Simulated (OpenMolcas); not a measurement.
# TlI (thallium iodide): RI-MP2/def2-QZVP (RICD fitting, core potential), part 2 of 2

OpenMolcas 26.06. Earlier steps stand in the parts before.

**3. The distorted shape**

File job.inp:

```
* ITl RI-MP2

&GATEWAY
 BasLib=$CurrDir
 Coord
 2
 bohr
 I      0.00000000     0.00000000    -8.00495545
 Tl     0.00000000     0.00000000     5.33669996
 Basis=def2-QZVP
 Group=NoSym
 RICD

&SEWARD

&SCF
 PrOrbitals=0

&MBPT2
 Frozen=8
 Grdt

&ALASKA
```

The basis set def2-QZVP is read from a file made from the Basis Set Exchange's data (not shown).

Launch:

```sh
$ export MOLCAS_MEM=1860
$ pymolcas job.inp > job.log
```

Standard output:

```text
--- Start Module: gateway ---

                                              &GATEWAY

                       available to each process: 1.9 GB of memory, 1 thread

 Basis Set     1 Label: I.DEF2-QZVP
 Basis set is read from library:.
 basistype.tbl is not found

 Basis Set     2 Label: TL.DEF2-QZVP
 Basis set is read from library:.
 basistype.tbl is not found

++    Symmetry information:
      ---------------------

                    Character Table for C1

                             E
                    a        1  x, y, xy, Rz, z, xz, Ry, yz, Rx, I
--

++    Basis set information:
      ----------------------

      Basis set label: I.DEF2-QZVP....ECP.....

      Electronic valence basis set:
      ------------------
      Associated Effective Charge  25.000000 au
      Associated Actual Charge     53.000000 au
      Nuclear Model: Point charge

      Shell  nPrim  nBasis  Cartesian Spherical Contaminant
         s      17       7        X
         p      14       6        X
         d      11       4                 X
         f       4       4                 X
         g       1       1                 X

      Pseudo Potential specification:
      =======================================

      Number of Core Electrons:  28

      Potential  nTerms
           H       4
         s-H       7
         p-H       8
         d-H      10

      Effective Core Potential specification:
      =======================================

      Basis set label: TL.DEF2-QZVP....ECP.....

      Electronic valence basis set:
      ------------------
      Associated Effective Charge  21.000000 au
      Associated Actual Charge     81.000000 au
      Nuclear Model: Point charge

      Shell  nPrim  nBasis  Cartesian Spherical Contaminant
         s      17       7        X
         p      14       6        X
         d      10       4                 X
         f       4       4                 X
         g       1       1                 X

      Pseudo Potential specification:
      =======================================

      Number of Core Electrons:  60

      Potential  nTerms
           H       4
         s-H       6
         p-H       8
         d-H       8

      Effective Core Potential specification:
      =======================================
--

++    Molecular structure info:
      -------------------------

                    ************************************************
                    **** Cartesian Coordinates / bohr, angstrom ****
                    ************************************************

     Center  Label                x              y              z                     x              y              z
        1      I1               0.000000       0.000000      -8.004955              0.000000       0.000000      -4.236040
        2      TL2              0.000000       0.000000       5.336700              0.000000       0.000000       2.824060
--

            Nuclear Potential Energy             39.35043920 au

--- Stop Module: gateway /rc=_RC_ALL_IS_WELL_ ---
--- Module gateway spent 3 seconds ---

--- Start Module: seward ---

                                              &SEWARD

                       available to each process: 1.9 GB of memory, 1 thread

               SEWARD will generate:
                  Multipole Moment integrals up to order  2
                  Kinetic Energy integrals
                  Nuclear Attraction integrals (point charge)
                  One-Electron Hamiltonian integrals modified with ECP contributions
                  Velocity integrals
                  Pseudo Potential integrals
                  Orbital angular momentum around (  0.0000   0.0000   0.2351 )
                  Velocity quadrupole around (  0.0000   0.0000   0.2351 )
                  RI decomposed two-electron repulsion integrals stored Cholesky style
                   - acCD auxiliary basis
                   - CD Threshold:   1.00E-04

                   Integrals are discarded if absolute value <: 1.00E-14
                   Integral cutoff threshold is set to       <: 1.00E-16

            Nuclear Potential Energy             39.35043920 au

      Basis set specifications :
      Symmetry species         a
      Basis functions          164

--- Stop Module: seward /rc=_RC_ALL_IS_WELL_ ---
--- Module seward spent 2 seconds ---

--- Start Module: scf ---

                                                &SCF

                       available to each process: 1.9 GB of memory, 1 thread

++    Input section:
      --------------

      Header of the integral files:

      Cartesian coordinates in angstrom:
      -----------------------------------------------------
      No.  Label        X            Y            Z
      -----------------------------------------------------
       1   I1         0.00000000   0.00000000  -4.23604000
       2   TL2        0.00000000   0.00000000   2.82406000
      -----------------------------------------------------
      Nuclear repulsion energy =   39.35043920
--

++    Orbital specifications:
      -----------------------

      Symmetry species               1
                                     a
      Frozen orbitals                0
      Occupied orbitals             23
      Secondary orbitals           141
      Deleted orbitals               0
      Total number of orbitals     164
      Number of basis functions    164
--

      Molecular charge                           0.000

++    Optimization specifications:
      ----------------------------

      SCF Algorithm: LK-RI/DF
      LK screening threshold:                     4.50E-02
      Local-Exchange (LK) algorithm.
       - the density matrix is decomposed
      The actual AO density is used
      Number of density matrices in core                 5
      Maximum number of NDDO SCF iterations            400
      Maximum number of HF SCF iterations              400
      Threshold for SCF energy change             1.00E-09
      Threshold for density matrix                1.00E-04
      Threshold for Fock matrix                   1.50E-04
      Threshold for linear dependence             1.00E-09
      Threshold at which DIIS is turned on        1.50E-01
      Maximum depth in the DIIS procedure                5
      Maximum depth in the BFGS Hessian update          30
      Threshold at which QNR/C2DIIS is turned on  7.50E-02
      Threshold for Norm(delta) (QNR/C2DIIS)      1.00E-03
      All orbitals punched on: SCFORB
--

      Input vectors read from INPORB
      Orbital file label: *Guess orbitals

++ Convergence information
                                   SCF        iterations: Energy and convergence statistics

Iter     Tot. SCF        One-elec.       Two-elec.     Energy      Max Dij or  Max Fij      DNorm      TNorm      AccCon     Time
         Energy          Energy          Energy        Change      Delta Norm                                                in Sec.
   1  -394.376609077  -819.662283335   385.935235061   0.00E+00    5.81E-01*   1.54E+01*    4.77E+01   2.37E+02   None         0.
   2  -468.055521223  -902.376704093   394.970743673  -7.37E+01*   5.07E-02*   4.71E-01*    9.18E+00   2.38E+02   EDIIS        0.
   3  -468.144790848  -897.447757683   389.952527637  -8.93E-02*   3.76E-02*   3.08E-02*    8.69E+00   2.37E+02   c2DIIS       0.
   4  -468.149575584  -899.873096009   392.373081228  -4.78E-03*   2.76E-02*   1.27E-02*    8.76E+00   2.37E+02   QNRc2DIIS    0.
   5  -468.150745734  -898.683217597   391.182032666  -1.17E-03*   8.74E-03*   6.19E-03*    8.73E+00   2.37E+02   QNRc2DIIS    0.
   6  -468.151099798  -899.071498305   391.569959310  -3.54E-04*   7.65E-04    2.12E-04*    8.74E+00   2.37E+02   QNRc2DIIS    0.
   7  -468.151100898  -899.072847981   391.571307885  -1.10E-06*   5.46E-03*   1.91E-04*    8.74E+00   2.37E+02   QNRc2DIIS    0.
   8  -468.151104035  -899.070547279   391.569004047  -3.14E-06*   8.33E-04    9.43E-05     8.74E+00   2.37E+02   QNRc2DIIS    0.
   9  -468.151104215  -899.070352814   391.568809402  -1.80E-07*   6.57E-04    5.18E-05     8.74E+00   2.37E+02   QNRc2DIIS    0.
  10  -468.151104284  -899.068394641   391.566851160  -6.91E-08*   7.78E-05    1.05E-05     8.74E+00   2.37E+02   QNRc2DIIS    0.
  11  -468.151104288  -899.068768411   391.567224927  -3.45E-09*   3.61E-05    2.86E-06     8.74E+00   2.37E+02   QNRc2DIIS    0.
  12  -468.151104288  -899.068822613   391.567279128  -3.82E-10    7.36E-06    1.37E-06     8.74E+00   2.37E+02   QNRc2DIIS    0.

       Convergence after  12 Iterations
--

 *****************************************************************************************************************************
 *                                             SCF/KS-DFT Program, Final results                                             *
 *                                                       Final Results                                                       *
 *****************************************************************************************************************************

::    Total SCF energy                               -468.1511042879
      One-electron energy                            -899.0688226131
      Two-electron energy                             391.5672791281
      Nuclear repulsion energy                         39.3504391971
      Kinetic energy (interpolated)                   170.2384336586
      Virial theorem                                    2.7499730480
      Total spin, S(S+1)                                0.0000000000
      Total spin, S                                     0.0000000000
      Max non-diagonal density matrix element           0.0000101576
      Max non-diagonal Fock matrix element              0.0000007641

      No orbitals printed

++    Molecular charges:
      ------------------

      Mulliken charges per centre
      ---------------------------

                I1      TL2
      Total   25.9719 20.0281

      N-E     -0.9719  0.9719

      Total electronic charge=   46.000000

      Total            charge=   -0.000000
--

++    Molecular properties:
      ---------------------

      Charge (e):
                      =   -0.0000
      Dipole Moment (debye):
      Origin of the operator (angstrom)=    0.0000    0.0000    0.1244
                   X=  8.6832E-14               Y=  7.5037E-14               Z=  3.2266E+01           Total=  3.2266E+01
      Quadrupole Moment (debye*angstrom):
      Origin of the operator (angstrom)=    0.0000    0.0000    0.1244
                  XX= -5.3747E+01              XY=  1.4507E-14              XZ= -3.0327E-13              YY= -5.3747E+01
                  YZ= -3.5729E-13              ZZ= -1.0463E+02
      In traceless form (debye*angstrom)
                  XX=  2.5439E+01              XY=  2.1760E-14              XZ= -4.5490E-13              YY=  2.5439E+01
                  YZ= -5.3593E-13              ZZ= -5.0878E+01
--

--- Stop Module: scf /rc=_RC_ALL_IS_WELL_ ---
--- Module scf spent 3 seconds ---

--- Start Module: mbpt2 ---

                                               &MBPT2

                       available to each process: 1.9 GB of memory, 1 thread

WARNING!
Default frozen orbitals as non valence orbitals is overwritten by user input.
Default values:   0

      Cartesian coordinates in angstrom:
      -----------------------------------------------------
      No.  Label        X            Y            Z
      -----------------------------------------------------
       1   I1         0.00000000   0.00000000  -4.23604000
       2   TL2        0.00000000   0.00000000   2.82406000
      -----------------------------------------------------
      Nuclear repulsion energy =   39.35043920

      Contents of RUNFILE file:
      -------------------------

      Symmetry species                           1
                                                 a
      Number of basis functions                164
      Frozen occupied orbitals                   8
      Active occupied orbitals                  15
      Active external orbitals                 141
      Deleted external orbitals                  0

      Reference numbers of frozen occupied orbitals according to the original input sequence
      symmetry species 1                        1  2  3  4  5  6  7  8

      Energies of the active occupied orbitals

      symmetry species 1                    -2.083661     -2.083458     -2.083458     -2.082847     -2.082847
                                            -1.028856     -1.028856     -1.028483     -1.028483     -1.028351
                                            -0.684362     -0.608973     -0.202674     -0.202674     -0.202174

      Energies of the active external orbitals

      symmetry species 1                    -0.099838     -0.099838     -0.096535      0.012627      0.030943
                                             0.030943      0.047055      0.082724      0.082724      0.088423
                                             0.088423      0.094252      0.277866      0.278974      0.278974
                                             0.297068      0.322700      0.322700      0.326283      0.428469
                                             0.433582      0.433582      0.436487      0.436487      0.441995
                                             0.441995      0.444463      0.444463      0.445475      0.445475
                                             0.447662      0.447662      0.448901      0.451169      0.451169
                                             0.452470      0.484604      0.976357      0.976517      0.976517
                                             0.977287      0.977287      0.978496      0.978496      1.037258
                                             1.121385      1.121385      1.130944      1.154108      1.154108
                                             1.156071      1.156071      1.159627      1.173942      1.173942
                                             1.181183      1.234455      1.234455      1.235420      1.235420
                                             1.236127      1.236127      1.237230      1.442502      1.442502
                                             1.444851      1.444851      1.456238      1.523990      1.523990
                                             1.524881      1.524881      1.525574      1.525574      1.526018
                                             1.526018      1.526183      1.740551      1.740551      1.740571
                                             1.741092      1.741092      1.742026      1.742026      2.025219
                                             2.285544      2.285670      2.285670      2.286066      2.286066
                                             2.286718      2.286718      2.287609      2.287609      3.111372
                                             3.111372      3.112093      3.112093      3.114117      3.125232
                                             3.125232      3.125813      3.125813      3.126212      3.126212
                                             3.126471      3.225326      3.607383      3.607383      3.619122
                                             3.923601      3.923601      3.923620      3.923987      3.923987
                                             3.924670      3.924670      8.244468      8.244468      8.244760
                                             8.244760      8.244952      8.244952      8.245115     11.637399
                                            12.435557     12.435574     12.435574     12.435841     12.435841
                                            12.436313     12.436313     14.772514     32.224335     32.224335
                                            32.232169     40.541526     40.541526     40.542775     79.065229
                                            79.819370

      ********************************************************************************************************
      *                                               Results                                                *
      ********************************************************************************************************

       SCF energy                           =     -468.1511042879 a.u.
       Second-order correlation energy      =       -1.0883185789 a.u.
       ( Opposite-Spin contribution         =       -0.6969811741 )

       Total energy                         =     -469.2394228667 a.u.

       Reference weight ( Cref**2 )         =        0.79792

::    Total MBPT2 energy                             -469.2394228667

++    Molecular properties:
      ---------------------

      Charge (e):
                      =   -0.0000
      Dipole Moment (debye):
      Origin of the operator (angstrom)=    0.0000    0.0000    0.1244
                   X=  8.0902E-14               Y=  7.2022E-14               Z=  3.1101E+01           Total=  3.1101E+01
      Quadrupole Moment (debye*angstrom):
      Origin of the operator (angstrom)=    0.0000    0.0000    0.1244
                  XX= -5.3336E+01              XY=  1.0238E-10              XZ= -2.8673E-13              YY= -5.3336E+01
                  YZ= -4.0646E-13              ZZ= -1.0127E+02
      In traceless form (debye*angstrom)
                  XX=  2.3966E+01              XY=  1.5357E-10              XZ= -4.3010E-13              YY=  2.3966E+01
                  YZ= -6.0968E-13              ZZ= -4.7932E+01
--

       Zeroth-order energy (E0)             =      -76.5838251598 a.u.

       Shanks-type energy S1(E)             =     -469.2424561603 a.u.

--- Stop Module: mbpt2 /rc=_RC_ALL_IS_WELL_ ---
--- Module mbpt2 spent 56 seconds ---

--- Start Module: alaska ---

                                              &ALASKA

                       available to each process: 1.9 GB of memory, 1 thread

                     Threshold for contributions to the gradient: 1.000E-07

                    ********************************************
                    * Symmetry Adapted Cartesian Displacements *
                    ********************************************

           Irreducible representation : a
           Basis function(s) of irrep: x, y, xy, Rz, z, xz, Ry, yz, Rx, I

 Basis Label        Type   Center Phase
   1   I1           x         1     1
   2   I1           y         1     1
   3   I1           z         1     1
   4   TL2          x         2     1
   5   TL2          y         2     1
   6   TL2          z         2     1

                     No automatic utilization of translational and rotational invariance of the energy is employed.

 RI-ERI gradients!

 **************************************************
 *              Molecular gradients               *
 **************************************************

  Irreducible representation: a
 ------------------------------------------------------------------------------------------
                              X                       Y                       Z
 ------------------------------------------------------------------------------------------
  I1               -1.00643952775391E-17   -1.06980856589768E-18   -7.12184454359077E-03
  TL2               1.00643952757957E-17    1.06980853188042E-18    7.12184454369202E-03
 ------------------------------------------------------------------------------------------

--- Stop Module: alaska /rc=_RC_ALL_IS_WELL_ ---
--- Module alaska spent 8 seconds ---

.##################.
.# Happy landing! #.
.##################.

    Timing: Wall=75.05 User=67.15 System=7.83
```

Wall time 75 s (1 thread of AMD EPYC 9R45 (Zen 5), shared host); peak memory 0.7 GiB.

**4. What came out**

The summary covers parts 1 to 2.

At RI-MP2/def2-QZVP (RICD fitting, core potential), 8 core orbitals frozen:

```
                                                          quantity          value
                                         first shape: total energy  -469.37753 Eh
                   first shape: dipole moment (mean-field density)         4.81 D
                  first shape: HOMO energy (Hartree–Fock orbitals)       -8.81 eV
                  first shape: LUMO energy (Hartree–Fock orbitals)        0.25 eV
                first shape: HOMO–LUMO gap (Hartree–Fock orbitals)        9.06 eV
          first shape: correlation energy (8 core orbitals frozen)    -1110.2 mEh
                             first shape: largest force on an atom     0.116 eV/Å
                                     distorted shape: total energy  -469.23942 Eh
               distorted shape: dipole moment (mean-field density)        32.27 D
              distorted shape: HOMO energy (Hartree–Fock orbitals)       -5.50 eV
              distorted shape: LUMO energy (Hartree–Fock orbitals)       -2.72 eV
            distorted shape: HOMO–LUMO gap (Hartree–Fock orbitals)        2.78 eV
      distorted shape: correlation energy (8 core orbitals frozen)    -1088.3 mEh
                         distorted shape: largest force on an atom     0.366 eV/Å
energy change with the I1–Tl2 bond stretched from 2.824 to 7.060 Å       3.758 eV
```

In words: One bond (distorted shape) is far stretched, which a spin-restricted single reference describes badly; perturbation theory on it can break down and give far too much correlation. With the I1–Tl2 bond stretched from 2.824 to 7.060 Å the energy rises by 3.76 eV (87 kcal/mol). The first shape isn't relaxed at this level, so the change isn't measured from a minimum. A restricted reference can't describe the breaking bond well at this length.
